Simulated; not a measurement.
What does this script print? It uses an electronic-structure code, Python API.

Input file `al2h6ssi.xyz`:
```text
10

Al   -0.80680    1.76040   -1.60440
S     0.95410    2.06530   -0.28390
Al    1.18250   -0.17390   -0.12190
Si    0.11840   -1.34810    1.55920
H    -0.67010    1.68850   -3.21620
H    -2.30730    1.68350   -0.96740
H     2.16560   -0.95670   -1.14450
H     0.38770   -2.77600    1.44690
H    -1.39540   -1.12870    1.42460
H     0.45450   -0.86540    2.91050
```

Script `al2h6ssi.py`:
```python
"""Electronic structure of the Al2H6SSi molecule."""

import logging
import sys

import dft
import numpy as np

logging.basicConfig(stream=sys.stdout, format="[%(levelname)s] %(message)s")
logger = logging.getLogger("dft_job")
logger.setLevel(logging.INFO)

system = dft.Crystal.molecule_from_extxyz("al2h6ssi.xyz")

model = (
    system.calculation()
    .basis(gaussian="6-31G*")
    .functional("lc_wpbe")
    .forces()
)
res = model.run(threads=1)
report = res.report

for key in ("converged", "free_energy_ev", "reference_energy_ev", "n_frozen", "n_occupied", "n_virtual"):
    logger.info(f"{key:22s} {report[key]}")

state = report["mean_field"]["state"]
logger.info(f"mean field: {state['energy']['hartree']:.7f} Ha, <S^2> = {abs(state['spin_squared']):.4f}, stability: {state.get('stability', {}).get('kind')}")

symbols = [site.symbol for site in system.cartesian_sites]
forces = np.array(report["forces_ev_ang"])
print("largest force", round(float(np.linalg.norm(forces, axis=1).max()), 4), "eV/A, rms", round(float(np.sqrt((forces ** 2).mean())), 4))

charges = report["charge_distribution"]
print("dipole moment", round(4.803205 * float(np.linalg.norm(charges["dipole_moment_e_ang"])), 3), "D")
print("Mulliken:", [(s, round(q, 3)) for s, q in zip(symbols, charges["mulliken_charges_e"])])
```

`python al2h6ssi.py` gives:
```text
[INFO] converged              True
[INFO] free_energy_ev         -31993.441892756415
[INFO] reference_energy_ev    -31993.441892756415
[INFO] n_frozen               0
[INFO] n_occupied             [31, 31]
[INFO] n_virtual              [57, 57]
[INFO] mean field: -1175.7373036 Ha, <S^2> = 0.0000, stability: minimum
largest force 1.9731 eV/A, rms 0.6246
dipole moment 1.037 D
Mulliken: [('Al', 0.401), ('S', -0.419), ('Al', 0.38), ('Si', 0.07), ('H', -0.1), ('H', -0.102), ('H', -0.084), ('H', -0.05), ('H', -0.057), ('H', -0.039)]
```

What to keep in mind:
- Total energies depend on the basis set; only differences at equal settings carry meaning.
- The geometry is a force-field or estimated start, not a minimum of this method, and the basis set is short of its limit.
- Run time: 5.6 s on 1 thread of Arm Neoverse V1, on a shared host, peak memory 0.24 GiB.

(Lines on the test bed's own set-up are left out of the output.)
